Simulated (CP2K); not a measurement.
**CH5GaN (SMILES [CH3][Ga][NH2]): levels of theory compared**

Aim: a comparison of 3 runs (PM6, GFN2-xTB, GFN1-xTB) of CH5GaN. 

Program for the calculation: CP2K 2026.2.

5 further runs of the same task are left out: 5 set aside as unsound or not needed.

### Step 1. Starting point

The species is CH5GaN (8 atoms), meant as a doublet with charge 0. SMILES: `[CH3][Ga][NH2]`. Geometry: a GFN2-xTB relaxation, a rough one for these elements and not checked as a minimum. This is one conformer, not always the lowest.

Bond lengths: C1–Ga2 2.171 Å, Ga2–N3 1.905 Å, C1–H4 1.088 Å, C1–H5 1.088 Å, C1–H6 1.088 Å, N3–H7 1.016 Å, N3–H8 1.016 Å. Angles: C1–Ga2–N3 110.9°, Ga2–C1–H4 107.3°, Ga2–C1–H5 111.4°, Ga2–C1–H6 108.0°, Ga2–N3–H7 119.2°, Ga2–N3–H8 124.1°, H4–C1–H5 110.2°, H4–C1–H6 109.7°, H5–C1–H6 110.1°, H7–N3–H8 106.2°.

### Step 2. Energy and forces at PM6 (run 1)

job.inp reads:

```
&FORCE_EVAL
  METHOD Quickstep
  &DFT
    MULTIPLICITY 2
    SPIN_POLARIZED T
    &QS
      METHOD PM6
      EPS_DEFAULT 1.0E-14
      &SE
        &COULOMB
          CUTOFF [angstrom] 50
          RC_RANGE [angstrom] 0
        &END COULOMB
        &EXCHANGE
          CUTOFF [angstrom] 50
          RC_RANGE [angstrom] 0
        &END EXCHANGE
      &END SE
    &END QS
    &POISSON
      PERIODIC NONE
      POISSON_SOLVER ANALYTIC
    &END POISSON
    &SCF
      SCF_GUESS ATOMIC
      EPS_SCF 1.0E-07
      MAX_SCF 40
      &OT
        MINIMIZER DIIS
        PRECONDITIONER FULL_ALL
      &END OT
      &OUTER_SCF
        EPS_SCF 1.0E-07
        MAX_SCF 8
      &END OUTER_SCF
    &END SCF
    &PRINT
      &MOMENTS
        PERIODIC F
        REFERENCE COM
        MAX_MOMENT 1
      &END MOMENTS
      &MO_CUBES
        NLUMO 1
        NHOMO -1
        WRITE_CUBE F
      &END MO_CUBES
      &HIRSHFELD OFF
      &END HIRSHFELD
    &END PRINT
  &END DFT
  &SUBSYS
    &CELL
      ABC 18.3 18.4 20.7
      PERIODIC NONE
    &END CELL
    &COORD
      C      9.553010     9.578870     8.951815
      Ga     7.990960     8.714010    10.187605
      N      8.566660     8.556430    11.997055
      H      9.986700    10.406720     9.509615
      H      9.157890     9.931590     8.001695
      H     10.309040     8.814960     8.781215
      H      8.912220     9.380290    12.480475
      H      8.094960     7.993280    12.698305
    &END COORD
  &END SUBSYS
  &PRINT
    &FORCES ON
    &END FORCES
  &END PRINT
&END FORCE_EVAL
&GLOBAL
  PROJECT_NAME job
  RUN_TYPE ENERGY_FORCE
  PRINT_LEVEL MEDIUM
&END GLOBAL
```

Launch:

```console
OMP_NUM_THREADS=1 cp2k.psmp job.inp > job.out
```

Output:

```text
CP2K| version string:                                       CP2K version 2026.2
[...]
 GLOBAL| Method name                                                        CP2K
[...]
 GLOBAL| Run type                                                   ENERGY_FORCE
[...]
                             - Atoms:                                          8
[...]
                             - Spherical basis functions:                     17
[...]
 Number of electrons:                                                          9
[...]
     1 OT DIIS     0.15E+00    0.0     0.21576129       -12.0402341344 -1.20E+01
[...]
    19 OT DIIS     0.15E+00    0.0     0.00000008       -15.7373268812 -2.48E-12
  *** SCF run converged in    19 steps ***
  Core-core repulsion energy [eV]:                            697.50485583041780
  Core Hamiltonian energy [eV]:                              -683.26992840160267
  Two-electron integral energy [eV]:                         -884.93874013965308
  Electronic energy [eV]:                                   -1125.73929847142904
  Total energy [eV]:                                         -428.23444264101141
  Atomic reference energy [eV]:                               430.01786117007441
  Heat of formation [kcal/mol]:                                41.12661155220542
[...]
 SE_DIPOLE| Moment [Debye]          0.15819752      -0.74629855      -0.93178276
 SE_DIPOLE| Derivative [a.u.]       0.00000000       0.00000000       0.00000000
 *** WARNING in qs_scf_post_se.F:140 :: Printing of MO cube files not ***
 *** implemented for Semi-Empirical method.                           ***
 ENERGY| Total FORCE_EVAL ( QS ) energy [hartree]            -15.737326881221485
[...]
```

It took 1.7 s on 1 thread of Arm Neoverse N1, shared host; peak memory 0.14 GiB.

### Step 3. Energy and forces at GFN2-xTB (run 2)

run.inp reads:

```
&GLOBAL
   PROJECT run
   RUN_TYPE ENERGY_FORCE
   PRINT_LEVEL MEDIUM
&END GLOBAL

&FORCE_EVAL
   METHOD QUICKSTEP
   &DFT
      MULTIPLICITY 2
      UKS T
      &QS
         METHOD XTB
         EPS_DEFAULT 1.0E-10
         &XTB
            GFN_TYPE TBLITE
            &TBLITE
               METHOD GFN2
            &END TBLITE
            CHECK_ATOMIC_CHARGES F
         &END XTB
      &END QS
      &POISSON
         PERIODIC NONE
         POISSON_SOLVER ANALYTIC
      &END POISSON
      &SCF
         SCF_GUESS ATOMIC
         EPS_SCF 1.0E-06
         MAX_SCF 150
         ADDED_MOS 8
         &DIAGONALIZATION
            ALGORITHM STANDARD
         &END DIAGONALIZATION
         &MIXING
            METHOD DIRECT_P_MIXING
            ALPHA 0.4
         &END MIXING
         &SMEAR ON
            METHOD FERMI_DIRAC
            ELECTRONIC_TEMPERATURE [K] 300
         &END SMEAR
      &END SCF
      &PRINT
         &MOMENTS
            PERIODIC F
            REFERENCE COM
            MAX_MOMENT 1
         &END MOMENTS
         &MO ON
            ENERGIES T
            OCCUPATION_NUMBERS T
            NDIGITS 6
            &EACH
               QS_SCF 0
            &END EACH
            ADD_LAST NUMERIC
         &END MO
         &HIRSHFELD OFF
         &END HIRSHFELD
      &END PRINT
   &END DFT
   &SUBSYS
      &CELL
         ABC 12.3 12.4 14.7
         PERIODIC NONE
      &END CELL
      &COORD
         C      0.481580     0.406850    -1.374160
         Ga    -1.080470    -0.458010    -0.138370
         N     -0.504770    -0.615590     1.671080
         H      0.915270     1.234700    -0.816360
         H      0.086460     0.759570    -2.324280
         H      1.237610    -0.357060    -1.544760
         H     -0.159210     0.208270     2.154500
         H     -0.976470    -1.178740     2.372330
      &END COORD
      &TOPOLOGY
         &CENTER_COORDINATES
         &END CENTER_COORDINATES
      &END TOPOLOGY
   &END SUBSYS
   &PRINT
      &FORCES ON
      &END FORCES
   &END PRINT
&END FORCE_EVAL
```

Launch:

```console
OMP_NUM_THREADS=1 cp2k.psmp -i run.inp -o run.out
```

Output:

```text
CP2K| version string:                                       CP2K version 2026.2
[...]
 GLOBAL| Method name                                                        CP2K
[...]
 GLOBAL| Run type                                                   ENERGY_FORCE
[...]
                             - Atoms:                                          8
[...]
                             - Spherical basis functions:                     22
[...]
 Number of electrons:                                                          9
[...]
  *** SCF run converged in    17 steps ***
[...]
  Fermi energy:                                                -0.31034094171228
[...]
 TB_DIPOLE| Moment [Debye]         -0.41906407       0.28682871      -0.29541885
 TB_DIPOLE| Derivative [a.u.]       0.00000000       0.00000000       0.00000000
[...]
 ENERGY| Total FORCE_EVAL ( QS ) energy [hartree]             -8.757469646377192
 FORCES| Atomic forces [hartree/bohr]
 FORCES|   Atom     x               y               z               |f|
 FORCES|      1  1.49212991E-03  7.12165814E-04 -7.84074445E-04   1.82986463E-03
 FORCES|      2 -6.13496455E-04 -4.65358797E-04  7.97405762E-04   1.10850921E-03
 FORCES|      3 -4.25071701E-04 -1.85272692E-04 -5.99107648E-04   7.57589530E-04
 FORCES|      4 -2.72584745E-04 -5.41585911E-05  2.06083944E-04   3.45985821E-04
 FORCES|      5 -3.48373411E-04 -9.89232779E-05 -7.53309466E-05   3.69898094E-04
 FORCES|      6 -1.87180634E-04 -1.92096365E-04  1.51297528E-04   3.07942439E-04
 FORCES|      7  2.30928779E-04  1.85107354E-04  3.67566756E-04   4.71909052E-04
 FORCES|      8  1.23648254E-04  9.85365558E-05 -6.38409508E-05   1.70511028E-04
 FORCES| Sum    -6.43202939E-17  5.01172454E-17 -7.11372150E-17
 FORCES| Total atomic force                                       1.08209712E-16
[...]
```

It took 0.52 s on 1 thread of Arm Neoverse N1, shared host; peak memory 0.14 GiB.

### Step 4. Energy and forces at GFN1-xTB (run 3)

molecule.inp reads:

```
&GLOBAL
    PROJECT_NAME molecule
    RUN_TYPE ENERGY_FORCE
    PRINT_LEVEL MEDIUM
&END

&FORCE_EVAL
    METHOD Quickstep
    &DFT
        MULTIPLICITY 2
        LSD T
        ! Quickstep
        &QS
            METHOD XTB
            EPS_DEFAULT 1.0E-10
            &XTB
                GFN_TYPE 1
                CHECK_ATOMIC_CHARGES F
            &END
        &END
        &POISSON
            PERIODIC NONE
            POISSON_SOLVER ANALYTIC
        &END
        &SCF
            SCF_GUESS ATOMIC
            EPS_SCF 1.0E-07
            MAX_SCF 30
            &OT
                MINIMIZER DIIS
                PRECONDITIONER FULL_SINGLE_INVERSE
            &END
            &OUTER_SCF
                EPS_SCF 1.0E-07
                MAX_SCF 5
            &END
        &END
        ! extra output
        &PRINT
            &MOMENTS
                PERIODIC F
                REFERENCE COM
                MAX_MOMENT 1
            &END
            &MO_CUBES
                NLUMO 3
                NHOMO -1
                WRITE_CUBE F
            &END
            &HIRSHFELD OFF
            &END
        &END
    &END
    ! atoms, cell and kinds
    &SUBSYS
        &CELL
            ABC 10.3 10.4 12.7
            PERIODIC NONE
        &END
        &COORD
            C      5.553010     5.578870     4.951815
            Ga     3.990960     4.714010     6.187605
            N      4.566660     4.556430     7.997055
            H      5.986700     6.406720     5.509615
            H      5.157890     5.931590     4.001695
            H      6.309040     4.814960     4.781215
            H      4.912220     5.380290     8.480475
            H      4.094960     3.993280     8.698305
        &END
    &END
    &PRINT
        &FORCES ON
        &END
    &END
&END
```

Launch:

```console
OMP_NUM_THREADS=1 cp2k.psmp molecule.inp > molecule.out
```

Output:

```text
CP2K| version string:                                       CP2K version 2026.2
[...]
 GLOBAL| Method name                                                        CP2K
[...]
 GLOBAL| Run type                                                   ENERGY_FORCE
[...]
                             - Atoms:                                          8
[...]
                             - Spherical basis functions:                     27
[...]
 Number of electrons:                                                          9
[...]
     1 OT DIIS     0.80E-01    0.0     0.04655153        -9.1924113967 -9.19E+00
[...]
    21 OT DIIS     0.80E-01    0.0     0.00000007        -9.2642121193 -1.13E-12
  *** SCF run converged in    21 steps ***
[...]
 ENERGY| Total FORCE_EVAL ( QS ) energy [hartree]             -9.264212119254836
 FORCES| Atomic forces [hartree/bohr]
 FORCES|   Atom     x               y               z               |f|
 FORCES|      1 -9.24191803E-04 -9.55674726E-04  3.15060601E-03   3.41961444E-03
 FORCES|      2 -1.52312606E-02 -3.21164461E-04 -2.02520959E-02   2.53424907E-02
 FORCES|      3  1.30450128E-02 -3.79080625E-03  2.27443382E-02   2.64924044E-02
 FORCES|      4  1.54278344E-03  2.51811725E-03  3.67476845E-04   2.97592581E-03
 FORCES|      5  1.40731361E-03  9.29069615E-04 -1.69930443E-03   2.39402119E-03
 FORCES|      6  2.36114198E-03 -1.04362383E-03 -1.64965643E-03   3.06357773E-03
 FORCES|      7 -1.99622359E-03  2.85675360E-04 -5.53340424E-04   2.09110131E-03
 FORCES|      8 -2.04575838E-04  2.37840704E-03 -2.10802386E-03   3.18471913E-03
 FORCES| Sum    -1.65611882E-17 -7.19910243E-17 -1.34874750E-16
 FORCES| Total atomic force                                       1.53779644E-16
[...]
```

Wall time 1.1 s (1 thread of Arm Neoverse N1, shared host); peak memory 0.15 GiB.

### Step 5. All runs side by side

| run | level | SCF convergence threshold | iteration cap | energy (Eh) | dipole moment (D) | largest force (eV/Å) | wall time |
| --- | --- | --- | --- | --- | --- | --- | --- |
| 1 | PM6 | 1e-07 | 40 | -15.737327 | 1.20 | 2.120 | 1.7 s |
| 2 | GFN2-xTB | 1e-06 | 150 | -8.757470 | 0.59 | 0.094 | 0.52 s |
| 3 | GFN1-xTB | 1e-07 | 30 | -9.264212 | 1.21 | 1.362 | 1.1 s |

### Step 6. Outcome

| quantity | value |
| --- | --- |
| run 3: total energy | -9.26421 Eh |
| run 3: dipole moment (from atomic charges alone) | 1.21 D |
| run 3: HOMO energy (highest over α and β) | -8.59 eV |
| run 3: dispersion energy | -4.65 kJ/mol |
| run 3: largest force on an atom | 1.362 eV/Å |

In words: The dipole moment (its size) runs from 0.59 D (GFN2-xTB) to 1.21 D (GFN1-xTB). Some of these are taken from atomic charges alone. Force-field and semi-empirical energies have zeros of their own, so their totals don't compare. All runs together took 3.3 s, the longest 1.7 s.
